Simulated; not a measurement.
# C: one candidate structure, part 2 of 4

Where does C go from the start given, F type (C2/c, No. 15)?

DFT PBE, scalar-relativistic, plane waves, PAW.

### 3 Coarse relaxation

Input file input.yaml:

```yaml
crystal:
  lattice:
    - [2.5419781491, -1.5159433326, 0.0]
    - [2.5419781491, 1.5159433326, 0.0]
    - [-1.4186271655, 0.0, 6.578075593]
  atoms:
    - { symbol: C, position: [0.968, 0.602, 0.0997] }
    - { symbol: C, position: [0.398, 0.032, 0.4003] }
    - { symbol: C, position: [0.032, 0.398, 0.9003] }
    - { symbol: C, position: [0.602, 0.968, 0.5997] }
basis:
  ecutwfc: 420
kpoints:
  mp_grid: { grid: [6, 6, 4] }
hamiltonian:
  xc: pbe
scf:
  occupations: { method: gaussian, width: 0.1 }
  lower_state_search: "off"
output:
  forces: true
  stress: true
  eigenvalues: true
relax:
  adjacent_minimum: "off"
  f_tol: 0.04
  max_steps: 70
  cell: { stress_tol: 0.4 }
```

Log:

```text
Warning: RAYON_NUM_THREADS=1 ignored (pool sized by the plan → 1); use --threads N
Engine: dft, x86_64-unknown-linux-gnu
Pseudopotentials: kind: paw
Pseudopotential: C, paw, valence charge 4, recommended cutoff 420 eV (normal), C.paw
Functional definition: PBE
  parameter kappa = 0.804
  parameter beta = 0.06672455060314922
  exchange = pbe_x(kappa = kappa, mu = beta*pi^2/3)
  correlation = pbe_c(beta = beta)
Crystal: 4 atoms, lattice volume = 50.697 Å³
Basis set: ecut = 420 eV, 973 PW (Γ), exchange–correlation on 40×40×90 points (8 copies of the dense FFT grid, shifted against one another)
Bands: 12, of which v1, the nominal top of the filled ones, is band 8 counted from 1 (7 counted from 0)
Symmetry: 4 space group operations
Space group: C2/c (ITA 15), of the structure as read, at distance tolerance 3.7e-5 Å
k-points: 47 of 144
Non-local potential: C, projectors of the file, l = 0: 2, l = 1: 2, l = 2: 1
PAW form: soft (Blöchl's): semilocal exchange-correlation on the pseudo side does not see the compensation charge
PAW one-centre angular grid: C, 110 points (default); XC on 64 Gauss nodes
Initial density: superposition of atomic densities (neutral atoms: chi_scale 0, normalization atom), corrected by the library's trained network
Initial wavefunctions: pseudopotential atomic-orbital guess
Functional: x = pbe(κ = 0.804, μ = 0.2195149727645171), c = pbe(β = 0.06672455060314922)
SCF iter   1: F=—  HF=-987.889598 eV  |F-HF|=—  |Δ(HF+E_count)|=         —  Δρ=1.25e-2  dr2=7.68e-2  ethr=1.77e-3  ⟨swp⟩=3.9  Hψ=3023  notcnv=0
preconditioner: auto → none  [metal: Δε(μ)=0.026 eV  Ē_g=7.648 eV  σ=0.100 eV  W_gap=0.14  n_scr=4 (ndim 8)  ℏωp=20.9 eV  f_vac=0.000  D(μ)=3.75/eV (n_scr^D=42)  sad-step TF]
SCF iter   2: F=—  HF=-987.875991 eV  |F-HF|=—  |Δ(HF+E_count)|=   1.36e-2  Δρ=5.20e-3  dr2=1.70e-2  ethr=4.80e-4  ⟨swp⟩=1.0  Hψ=940  notcnv=0
SCF iter   3: F=—  HF=-987.872421 eV  |F-HF|=—  |Δ(HF+E_count)|=   3.57e-3  Δρ=8.00e-4  dr2=1.41e-4  ethr=1.06e-4  ⟨swp⟩=2.3  Hψ=860  notcnv=0
SCF iter   4: F=—  HF=-987.872506 eV  |F-HF|=—  |Δ(HF+E_count)|=   8.51e-5  Δρ=1.10e-4  dr2=3.55e-6  ethr=8.80e-7  ⟨swp⟩=2.6  Hψ=926  notcnv=0
SCF iter   5: F=—  HF=-987.872509 eV  |F-HF|=—  |Δ(HF+E_count)|=   2.97e-6  Δρ=1.59e-5  dr2=9.17e-8  ethr=2.22e-8  ⟨swp⟩=2.5  Hψ=936  notcnv=0
SCF iter   6: F=-987.872509 eV  HF=-987.872509 eV  |F-HF|=1.33e-9  |Δ(HF+E_count)|=   5.21e-8  Δρ=5.99e-6  dr2=9.99e-9  ethr=5.73e-10  ⟨swp⟩=3.2  Hψ=2275  notcnv=0
SCF 1 converged in 6 iterations: F = -987.872509 eV  dr2 = 9.99e-9
relax step   1: F+E_penalty+E_count = -987.87250912 eV  Δ(F+E_penalty+E_count) = +0.000e0 eV  max|allowed force component| = 1.120e0 eV/Å  Δτ_max = 0.0000 Å  P = -15.139 GPa  Ω = 50.697 Å³  (6 SCF iters, dr2 threshold 1.00e-7 eV, accepted)
Crystal: 4 atoms, lattice volume = 46.330 Å³
Basis set: ecut = 420 eV, 899 PW (Γ), exchange–correlation on 40×40×90 points (8 copies of the dense FFT grid, shifted against one another)
Initial density: handed on by an earlier stage of this run
Initial wavefunctions: those handed on with the density
iter 1 solved again at ethr=3.53e-4 eV; its pass at ethr=3.10e-3 eV (dr2=5.65e-2 eV) is discarded
SCF iter   1: F=—  HF=-988.391908 eV  |F-HF|=—  |Δ(HF+E_count)|=         —  Δρ=1.20e-2  dr2=5.61e-2  ethr=3.53e-4  ⟨swp⟩=1.0  Hψ=4718  notcnv=0
preconditioner: auto → none  [metal: Δε(μ)=0.021 eV  Ē_g=8.073 eV  σ=0.100 eV  W_gap=0.12  n_scr=4 (ndim 8)  ℏωp=21.8 eV  f_vac=0.000  D(μ)=2.71/eV (n_scr^D=30)]
SCF iter   2: F=—  HF=-988.372949 eV  |F-HF|=—  |Δ(HF+E_count)|=   1.90e-2  Δρ=3.29e-3  dr2=3.46e-3  ethr=3.50e-4  ⟨swp⟩=2.8  Hψ=1060  notcnv=0
SCF iter   3: F=—  HF=-988.372405 eV  |F-HF|=—  |Δ(HF+E_count)|=   5.44e-4  Δρ=1.16e-3  dr2=3.14e-4  ethr=2.16e-5  ⟨swp⟩=2.0  Hψ=921  notcnv=0
SCF iter   4: F=—  HF=-988.372446 eV  |F-HF|=—  |Δ(HF+E_count)|=   4.16e-5  Δρ=2.22e-4  dr2=7.17e-6  ethr=1.96e-6  ⟨swp⟩=2.0  Hψ=932  notcnv=0
iter 5 did not close the SCF: its close was put off for the readings that it lacked (scf_convergence_deferred on its scf_iter line)
SCF iter   5: F=-988.372451 eV  HF=-988.372451 eV  |F-HF|=1.33e-8  |Δ(HF+E_count)|=   5.08e-6  Δρ=2.12e-5  dr2=1.20e-7  ethr=4.48e-8  ⟨swp⟩=2.3  Hψ=880  notcnv=0
SCF iter   6: F=-988.372451 eV  HF=-988.372451 eV  |F-HF|=1.04e-9  |Δ(HF+E_count)|=   9.30e-9  Δρ=3.26e-6  dr2=2.61e-9  ethr=7.49e-10  ⟨swp⟩=2.0  Hψ=2102  notcnv=0
SCF 2 converged in 6 iterations: F = -988.372451 eV  dr2 = 2.61e-9
relax step   2: F+E_penalty+E_count = -988.37245129 eV  Δ(F+E_penalty+E_count) = -4.999e-1 eV  max|allowed force component| = 2.178e-1 eV/Å  Δτ_max = 0.0227 Å  P = -13.605 GPa  Ω = 46.330 Å³  energy of the carried Pulay correction = +1.025e-2 eV  (6 SCF iters, dr2 threshold 4.00e-7 eV, accepted)
Crystal: 4 atoms, lattice volume = 43.069 Å³
Basis set: ecut = 420 eV, 843 PW (Γ), exchange–correlation on 40×40×90 points (8 copies of the dense FFT grid, shifted against one another)
iter 1 solved again at ethr=2.86e-4 eV; its pass at ethr=3.10e-3 eV (dr2=4.58e-2 eV) is discarded
SCF iter   1: F=—  HF=-989.029512 eV  |F-HF|=—  |Δ(HF+E_count)|=         —  Δρ=1.27e-2  dr2=4.54e-2  ethr=2.86e-4  ⟨swp⟩=1.0  Hψ=4634  notcnv=0
preconditioner: auto → none  [metal: Δε(μ)=0.006 eV  Ē_g=8.446 eV  σ=0.100 eV  W_gap=0.03  n_scr=4 (ndim 8)  ℏωp=22.6 eV  f_vac=0.000  D(μ)=2.76/eV (n_scr^D=30)]
SCF iter   2: F=—  HF=-989.017425 eV  |F-HF|=—  |Δ(HF+E_count)|=   1.21e-2  Δρ=3.83e-3  dr2=3.16e-3  ethr=2.84e-4  ⟨swp⟩=2.2  Hψ=928  notcnv=0
SCF iter   3: F=—  HF=-989.017623 eV  |F-HF|=—  |Δ(HF+E_count)|=   1.98e-4  Δρ=1.46e-3  dr2=3.91e-4  ethr=1.98e-5  ⟨swp⟩=1.1  Hψ=590  notcnv=0
SCF iter   4: F=—  HF=-989.017745 eV  |F-HF|=—  |Δ(HF+E_count)|=   1.22e-4  Δρ=1.98e-4  dr2=5.49e-6  ethr=2.44e-6  ⟨swp⟩=2.2  Hψ=942  notcnv=0
iter 5 did not close the SCF: its close was put off for the readings that it lacked (scf_convergence_deferred on its scf_iter line)
SCF iter   5: F=-989.017747 eV  HF=-989.017747 eV  |F-HF|=9.02e-8  |Δ(HF+E_count)|=   2.23e-6  Δρ=3.23e-5  dr2=2.94e-7  ethr=3.43e-8  ⟨swp⟩=2.7  Hψ=981  notcnv=0
SCF iter   6: F=-989.017747 eV  HF=-989.017747 eV  |F-HF|=1.68e-9  |Δ(HF+E_count)|=   2.78e-8  Δρ=4.97e-6  dr2=8.46e-9  ethr=1.84e-9  ⟨swp⟩=2.4  Hψ=2076  notcnv=0
SCF 3 converged in 6 iterations: F = -989.017747 eV  dr2 = 8.46e-9
relax step   3: F+E_penalty+E_count = -989.01774719 eV  Δ(F+E_penalty+E_count) = -6.453e-1 eV  max|allowed force component| = 1.182e0 eV/Å  Δτ_max = 0.0379 Å  P = -16.520 GPa  Ω = 43.069 Å³  energy of the carried Pulay correction = +1.853e-2 eV  (6 SCF iters, dr2 threshold 4.00e-7 eV, accepted)
[... from here on, the SCF cycles and remarks between the steps are left out ...]
relax step   4: F+E_penalty+E_count = -990.15328379 eV  Δ(F+E_penalty+E_count) = -1.136e0 eV  max|allowed force component| = 2.469e0 eV/Å  Δτ_max = 0.0499 Å  P = -24.315 GPa  Ω = 40.573 Å³  energy of the carried Pulay correction = +2.527e-2 eV  (6 SCF iters, dr2 threshold 4.00e-7 eV, accepted)
relax step   5: F+E_penalty+E_count = -991.89124831 eV  Δ(F+E_penalty+E_count) = -1.738e0 eV  max|allowed force component| = 4.063e0 eV/Å  Δτ_max = 0.0600 Å  P = -31.503 GPa  Ω = 38.208 Å³  energy of the carried Pulay correction = +3.201e-2 eV  (6 SCF iters, dr2 threshold 4.00e-7 eV, accepted)
relax step   6: F+E_penalty+E_count = -994.22575966 eV  Δ(F+E_penalty+E_count) = -2.335e0 eV  max|allowed force component| = 5.724e0 eV/Å  Δτ_max = 0.0693 Å  P = -37.736 GPa  Ω = 35.848 Å³  energy of the carried Pulay correction = +3.910e-2 eV  (6 SCF iters, dr2 threshold 4.00e-7 eV, accepted)
relax step   7: F+E_penalty+E_count = -997.12810072 eV  Δ(F+E_penalty+E_count) = -2.902e0 eV  max|allowed force component| = 6.041e0 eV/Å  Δτ_max = 0.0827 Å  P = -40.651 GPa  Ω = 33.086 Å³  energy of the carried Pulay correction = +4.790e-2 eV  (6 SCF iters, dr2 threshold 4.00e-7 eV, accepted)
relax step   8: F+E_penalty+E_count = -1000.20815927 eV  Δ(F+E_penalty+E_count) = -3.080e0 eV  max|allowed force component| = 4.240e0 eV/Å  Δτ_max = 0.1036 Å  P = -33.306 GPa  Ω = 29.986 Å³  energy of the carried Pulay correction = +5.849e-2 eV  (6 SCF iters, dr2 threshold 4.00e-7 eV, accepted)
relax step   9: F+E_penalty+E_count = -1002.12217708 eV  Δ(F+E_penalty+E_count) = -1.914e0 eV  max|allowed force component| = 1.347e0 eV/Å  Δτ_max = 0.0975 Å  P = -7.413 GPa  Ω = 27.482 Å³  energy of the carried Pulay correction = +6.764e-2 eV  (6 SCF iters, dr2 threshold 4.00e-7 eV, accepted)
relax step  10: F+E_penalty+E_count = -1002.93227406 eV  Δ(F+E_penalty+E_count) = -8.101e-1 eV  max|allowed force component| = 5.637e-1 eV/Å  Δτ_max = 0.0644 Å  P = +18.173 GPa  Ω = 27.239 Å³  energy of the carried Pulay correction = +6.856e-2 eV  (6 SCF iters, dr2 threshold 4.00e-7 eV, accepted)
relax step  11: F+E_penalty+E_count = -1003.21979824 eV  Δ(F+E_penalty+E_count) = -2.875e-1 eV  max|allowed force component| = 2.739e-1 eV/Å  Δτ_max = 0.0274 Å  P = +7.676 GPa  Ω = 28.841 Å³  energy of the carried Pulay correction = +6.261e-2 eV  (6 SCF iters, dr2 threshold 4.00e-7 eV, accepted)
relax step  12: F+E_penalty+E_count = -1003.38381311 eV  Δ(F+E_penalty+E_count) = -1.640e-1 eV  max|allowed force component| = 1.533e-1 eV/Å  Δτ_max = 0.0017 Å  P = +8.239 GPa  Ω = 29.887 Å³  energy of the carried Pulay correction = +5.884e-2 eV  (6 SCF iters, dr2 threshold 4.00e-7 eV, accepted)
relax step  13: F+E_penalty+E_count = -1003.47436731 eV  Δ(F+E_penalty+E_count) = -9.055e-2 eV  max|allowed force component| = 4.846e-2 eV/Å  Δτ_max = 0.0016 Å  P = +3.383 GPa  Ω = 31.307 Å³  energy of the carried Pulay correction = +5.389e-2 eV  (6 SCF iters, dr2 threshold 4.00e-7 eV, accepted)
relax step  14: F+E_penalty+E_count = -1003.49898177 eV  Δ(F+E_penalty+E_count) = -2.461e-2 eV  max|allowed force component| = 2.072e-2 eV/Å  Δτ_max = 0.0009 Å  P = +0.302 GPa  Ω = 32.443 Å³  energy of the carried Pulay correction = +5.004e-2 eV  (6 SCF iters, dr2 threshold 4.00e-7 eV, accepted)
relax step  15: F+E_penalty+E_count = -1003.49940239 eV  Δ(F+E_penalty+E_count) = -4.206e-4 eV  max|allowed force component| = 6.507e-3 eV/Å  Δτ_max = 0.0004 Å  P = +0.009 GPa  Ω = 32.661 Å³  energy of the carried Pulay correction = +4.931e-2 eV  (6 SCF iters, dr2 threshold 4.00e-7 eV, accepted)
relax step  16: F+E_penalty+E_count = -1003.59912307 eV  Δ(F+E_penalty+E_count) = -9.972e-2 eV  max|allowed force component| = 9.440e-3 eV/Å  Δτ_max = 0.0000 Å  P = +2.241 GPa  Ω = 32.661 Å³  stress off target by 7.39e0 GPa  SCF on the basis re-selected at this cell (its energy is not comparable with the rows above)  (6 SCF iters)
relax step  17: F+E_penalty+E_count = -1003.63378349 eV  Δ(F+E_penalty+E_count) = -3.466e-2 eV  max|allowed force component| = 1.379e-2 eV/Å  Δτ_max = 0.0004 Å  P = +1.169 GPa  Ω = 33.662 Å³  energy of the carried Pulay correction = -3.780e-3 eV  (6 SCF iters, dr2 threshold 4.00e-7 eV, accepted)
relax step  18: F+E_penalty+E_count = -1003.65396499 eV  Δ(F+E_penalty+E_count) = -2.018e-2 eV  max|allowed force component| = 7.719e-3 eV/Å  Δτ_max = 0.0008 Å  P = +0.287 GPa  Ω = 34.984 Å³  energy of the carried Pulay correction = -8.594e-3 eV  (6 SCF iters, dr2 threshold 4.00e-7 eV, accepted)
relax step  19: F+E_penalty+E_count = -1003.65314985 eV  Δ(F+E_penalty+E_count) = +8.151e-4 eV  max|allowed force component| = 4.398e-2 eV/Å  Δτ_max = 0.0005 Å  P = -0.271 GPa  Ω = 36.220 Å³  energy of the carried Pulay correction = -1.296e-2 eV  (5 SCF iters, dr2 threshold 4.00e-7 eV, accepted)
relax step  20: F+E_penalty+E_count = -1003.65384528 eV  Δ(F+E_penalty+E_count) = -6.954e-4 eV  max|allowed force component| = 2.707e-1 eV/Å  Δτ_max = 0.0052 Å  P = +0.056 GPa  Ω = 35.852 Å³  energy of the carried Pulay correction = -1.167e-2 eV  (6 SCF iters, dr2 threshold 4.00e-7 eV, rejected (line search))
relax step  21: F+E_penalty+E_count = -1003.65469281 eV  Δ(F+E_penalty+E_count) = -1.543e-3 eV  max|allowed force component| = 6.164e-3 eV/Å  Δτ_max = 0.0006 Å  P = -0.139 GPa  Ω = 36.028 Å³  energy of the carried Pulay correction = -1.229e-2 eV  (6 SCF iters, accepted)
relax step  22: F+E_penalty+E_count = -1003.65571594 eV  Δ(F+E_penalty+E_count) = -1.023e-3 eV  max|allowed force component| = 8.824e-3 eV/Å  Δτ_max = 0.0002 Å  P = +0.071 GPa  Ω = 35.821 Å³  energy of the carried Pulay correction = -1.157e-2 eV  (6 SCF iters, dr2 threshold 4.00e-7 eV, accepted)
relax step  23: F+E_penalty+E_count = -1003.68443810 eV  Δ(F+E_penalty+E_count) = -2.872e-2 eV  max|allowed force component| = 8.519e-3 eV/Å  Δτ_max = 0.0000 Å  P = +1.024 GPa  Ω = 35.821 Å³  stress off target by 2.06e0 GPa  SCF on the basis re-selected at this cell (its energy is not comparable with the rows above)  (6 SCF iters)
relax step  24: F+E_penalty+E_count = -1003.68815527 eV  Δ(F+E_penalty+E_count) = -3.717e-3 eV  max|allowed force component| = 2.444e-2 eV/Å  Δτ_max = 0.0002 Å  P = -1.189 GPa  Ω = 36.919 Å³  energy of the carried Pulay correction = -4.495e-3 eV  (5 SCF iters, dr2 threshold 4.00e-7 eV, accepted)
relax step  25: F+E_penalty+E_count = -1003.68737196 eV  Δ(F+E_penalty+E_count) = +7.833e-4 eV  max|allowed force component| = 1.650e-2 eV/Å  Δτ_max = 0.0002 Å  P = +1.482 GPa  Ω = 37.878 Å³  energy of the carried Pulay correction = -9.430e-3 eV  (5 SCF iters, dr2 threshold 4.00e-7 eV, accepted)
relax step  26: F+E_penalty+E_count = -1003.68770637 eV  Δ(F+E_penalty+E_count) = -3.344e-4 eV  max|allowed force component| = 2.892e-2 eV/Å  Δτ_max = 0.0002 Å  P = -0.087 GPa  Ω = 38.056 Å³  energy of the carried Pulay correction = -1.028e-2 eV  (4 SCF iters, dr2 threshold 4.00e-7 eV, accepted)
relax step  27: F+E_penalty+E_count = -1003.70210083 eV  Δ(F+E_penalty+E_count) = -1.439e-2 eV  max|allowed force component| = 2.901e-2 eV/Å  Δτ_max = 0.0000 Å  P = +0.097 GPa  Ω = 38.056 Å³  stress off target by 6.75e-1 GPa  SCF on the basis re-selected at this cell (its energy is not comparable with the rows above)  (5 SCF iters)
relax step  28: F+E_penalty+E_count = -1003.70156770 eV  Δ(F+E_penalty+E_count) = +5.331e-4 eV  max|allowed force component| = 1.320e-2 eV/Å  Δτ_max = 0.0003 Å  P = +0.057 GPa  Ω = 38.776 Å³  energy of the carried Pulay correction = -2.759e-3 eV  (4 SCF iters, dr2 threshold 4.00e-7 eV, accepted)
relax step  29: F+E_penalty+E_count = -1003.69985376 eV  Δ(F+E_penalty+E_count) = +1.714e-3 eV  max|allowed force component| = 2.211e-3 eV/Å  Δτ_max = 0.0003 Å  P = -0.020 GPa  Ω = 39.303 Å³  energy of the carried Pulay correction = -4.978e-3 eV  (6 SCF iters, accepted)
iter 1 solved again at ethr=1.31e-7 eV; its pass at ethr=3.10e-3 eV (dr2=2.10e-5 eV) is discarded
SCF iter   1: F=—  HF=-1003.705752 eV  |F-HF|=—  |Δ(HF+E_count)|=         —  Δρ=2.68e-4  dr2=4.12e-6  ethr=1.31e-7  ⟨swp⟩=4.0  Hψ=4842  notcnv=0
preconditioner: auto → none  [insulator: Δε(μ)=0.304 eV  Ē_g=15.409 eV  σ=0.100 eV  W_gap=0.97  n_scr=6 (ndim 8)  ℏωp=23.7 eV  f_vac=0.122  D(μ)=0.10/eV (n_scr^D=0)  ε∞_Penn≈3.4]
SCF iter   2: F=—  HF=-1003.705756 eV  |F-HF|=—  |Δ(HF+E_count)|=   3.78e-6  Δρ=1.33e-4  dr2=8.64e-7  ethr=2.57e-8  ⟨swp⟩=2.6  Hψ=888  notcnv=0
SCF iter   3: F=—  HF=-1003.705763 eV  |F-HF|=—  |Δ(HF+E_count)|=   6.82e-6  Δρ=1.36e-5  dr2=8.53e-9  ethr=5.40e-9  ⟨swp⟩=2.0  Hψ=928  notcnv=0
SCF iter   4: F=-1003.705763 eV  HF=-1003.705763 eV  |F-HF|=3.61e-10  |Δ(HF+E_count)|=   7.37e-8  Δρ=9.36e-7  dr2=7.33e-11  ethr=1.60e-11  ⟨swp⟩=5.9  Hψ=2591  notcnv=0
SCF 30 converged in 4 iterations: F = -1003.705763 eV  dr2 = 7.33e-11
relax step  30: F+E_penalty+E_count = -1003.70576306 eV  Δ(F+E_penalty+E_count) = -5.909e-3 eV  max|allowed force component| = 2.386e-3 eV/Å  Δτ_max = 0.0000 Å  P = +0.033 GPa  Ω = 39.303 Å³  stress off target by 2.62e-1 GPa  SCF on the basis re-selected at this cell (its energy is not comparable with the rows above)  (4 SCF iters)
basis re-selected at this cell: Δ(F+E_penalty+E_count) = -5.909e-3 eV, ΔP = +0.053 GPa vs the last step (what re-selecting the basis moved, of the pressure what is left beyond the Pulay correction that the steps carried, after the strain that the cell walked since its last selection, with what the two solves' SCF thresholds leave and, on support functions, any second-order correction that the steps lacked; it is no measure of the basis error at this ecutwfc). This SCF's stress stands 2.62e-1 GPa from its target on what of the cell is left free (relax.cell.stress_tol is 4.00e-1 GPa) and its largest allowed force component is 2.39e-3 eV/Å (relax.f_tol is 4.00e-2 eV/Å): within both
SCF converged after 4 iterations
Free energy (F): -1003.705763 eV
Harris-Foulkes:  -1003.705763 eV  (|F-HF|=3.61e-10)
Internal energy: -1003.705271 eV  (E = F + TS)
E sigma→0 (E₀):  -1003.705517 eV
Entropy (-TS):   -0.000492 eV (-0.123 meV/atom)
Fermi energy:    5.854842 eV
--- Per-component energies (eV) ---
  E_band       = -52.396569
  E_kinetic    = 363.176862
  E_local      = -728.098945  (includes V_loc(G=0)·N_el)
  E_nonlocal   = 109.115743
  E_hartree    = 234.039490
  E_xc         = -191.841384
  E_vxc        = -237.495290  (∫ρ·V_xc dr)
  E_paw        = -397.343153  (= ΣΔE_a)
  E_vpaw       = -27.173930  (= ΣTr[D̂ρ^β])
  E_aug_tail   = 0.000027  (compensation charges beyond the density's cutoff)
  E_ewald      = -392.753912
  E_smearing   = -0.000492  (= −TS)
  E_closure    = 0.000000  (closes the sum)
  Σ components = -1003.705763   (vs F -1003.705763, Δ=0.00e0)
--- Forces (eV/Å), atoms counted from 1 ---
  atom   1  C     -0.00143474     0.00000169     0.00238645
  atom   2  C      0.00143474     0.00000169    -0.00238645
  atom   3  C      0.00143474    -0.00000169    -0.00238645
  atom   4  C     -0.00143474    -0.00000169     0.00238645
  max |Σ_I F_I| component: 4.34e-19 eV/Å
--- Stress (GPa, compression-positive) ---
        0.246187       0.000000       0.071060
        0.000000      -0.096101      -0.000000
        0.071056      -0.000000      -0.052345
  P = ⅓ Tr σ = 0.0326 GPa (0.326 kbar)
--- Band table (eV; the first three rows and the last of 47) ---
  k-point 0: bands = ["-13.7055", "-8.4555", "-7.3719", "-1.1619", "-0.5461", "2.7986", "2.8430", "3.6563", "7.7558", "9.4601", "13.3420", "14.1324"]
  k-point 1: bands = ["-13.3345", "-10.4378", "-4.8498", "-0.7571", "-0.1862", "1.4509", "2.1064", "2.2549", "9.7264", "9.9869", "13.4755", "14.1981"]
  k-point 2: bands = ["-12.2317", "-12.2317", "-1.5661", "-1.5661", "0.4312", "0.4312", "0.8127", "0.8127", "11.5407", "11.5407", "13.0732", "13.0732"]
  k-point 46: bands = ["-12.1336", "-12.1336", "-1.5689", "-1.5689", "-0.4545", "-0.4545", "0.7983", "0.7983", "13.0712", "13.0712", "13.8456", "13.8456"]
--- Relaxed structure (26 steps of the walk, 25 accepted, 4 SCFs on fresh bases) ---
  F+E_penalty+E_count = -1003.70576306 eV   max|allowed force component| = 2.386e-3 eV/Å   (the final SCF, on the basis selected at the relaxed cell)
  cell:  # Å, volume = 39.3031 Å³
    - [3.780572637410622, -1.2327072836546826, 0.35066261199940646]
    - [3.780572637410622, 1.2327072836546826, 0.35066261199940646]
    - [-1.2024249210355906, 1.1960785613006221e-32, 4.105230806706794]
  atoms:
    - { symbol: C, position: [1.0001330327397107, 0.500132952305042, 0.1669333322146415] }
    - { symbol: C, position: [0.4998670476949583, -0.00013303273971040225, 0.33306666778535876] }
    - { symbol: C, position: [-0.00013303273971060348, 0.49986704769495816, 0.8330666677853584] }
    - { symbol: C, position: [0.500132952305042, 1.0001330327397107, 0.6669333322146416] }
```

Run time: 45 s. Hardware: 1 thread of an x86-64 CPU, shared host; peak memory 0.41 GiB.

Step by step:

```csv
step,energy from step 1 (eV/cell),largest force component (eV/Å),pressure (GPa),volume (Å³)
1,0.0000,1.1195,-15.14,50.70
2,-0.4999,0.2178,-13.60,46.33
3,-1.1452,1.1824,-16.52,43.07
4,-2.2808,2.4689,-24.31,40.57
5,-4.0187,4.0630,-31.50,38.21
6,-6.3533,5.7244,-37.74,35.85
7,-9.2556,6.0414,-40.65,33.09
8,-12.3357,4.2397,-33.31,29.99
9,-14.2497,1.3473,-7.41,27.48
10,-15.0598,0.5637,18.17,27.24
11,-15.3473,0.2739,7.68,28.84
12,-15.5113,0.1533,8.24,29.89
13,-15.6019,0.0485,3.38,31.31
14,-15.6265,0.0207,0.30,32.44
15,-15.6269,0.0065,0.01,32.66
16,-15.7266,0.0094,2.24,32.66
17,-15.7613,0.0138,1.17,33.66
18,-15.7815,0.0077,0.29,34.98
19,-15.7806,0.0440,-0.27,36.22
20,-15.7813,0.2707,0.06,35.85
21,-15.7822,0.0062,-0.14,36.03
22,-15.7832,0.0088,0.07,35.82
23,-15.8119,0.0085,1.02,35.82
24,-15.8156,0.0244,-1.19,36.92
25,-15.8149,0.0165,1.48,37.88
26,-15.8152,0.0289,-0.09,38.06
27,-15.8296,0.0290,0.10,38.06
28,-15.8291,0.0132,0.06,38.78
29,-15.8273,0.0022,-0.02,39.30
30,-15.8333,0.0024,0.03,39.30
```

Step 1 is the start. Steps 16, 23, 27, 30 each repeat the geometry before them on a plane-wave basis chosen anew, so the energy can jump there without any move. The walk judges its steps with a correction for the finite basis (Pulay term) that this column leaves out, so accepted steps can climb here and lower ones be refused.

Lengths and angles in the start's conventional setting:

|  | before | after | change |
| --- | --- | --- | --- |
| a (Å) | 5.084 | 7.594 | +49.4 % |
| b (Å) | 3.032 | 2.465 | -18.7 % |
| c (Å) | 6.729 | 4.278 | -36.4 % |
| β (°) | 102.17 | 101.03 | -1.1 % |
| volume (Å³/atom) | 12.67 | 9.83 | -22.5 % |
| shortest distance (Å) | 1.375 | 1.423 | +3.5 % |
| space group (0.01 Å) | C2/c | C2/m | changed |

[end of part 2 of 4]
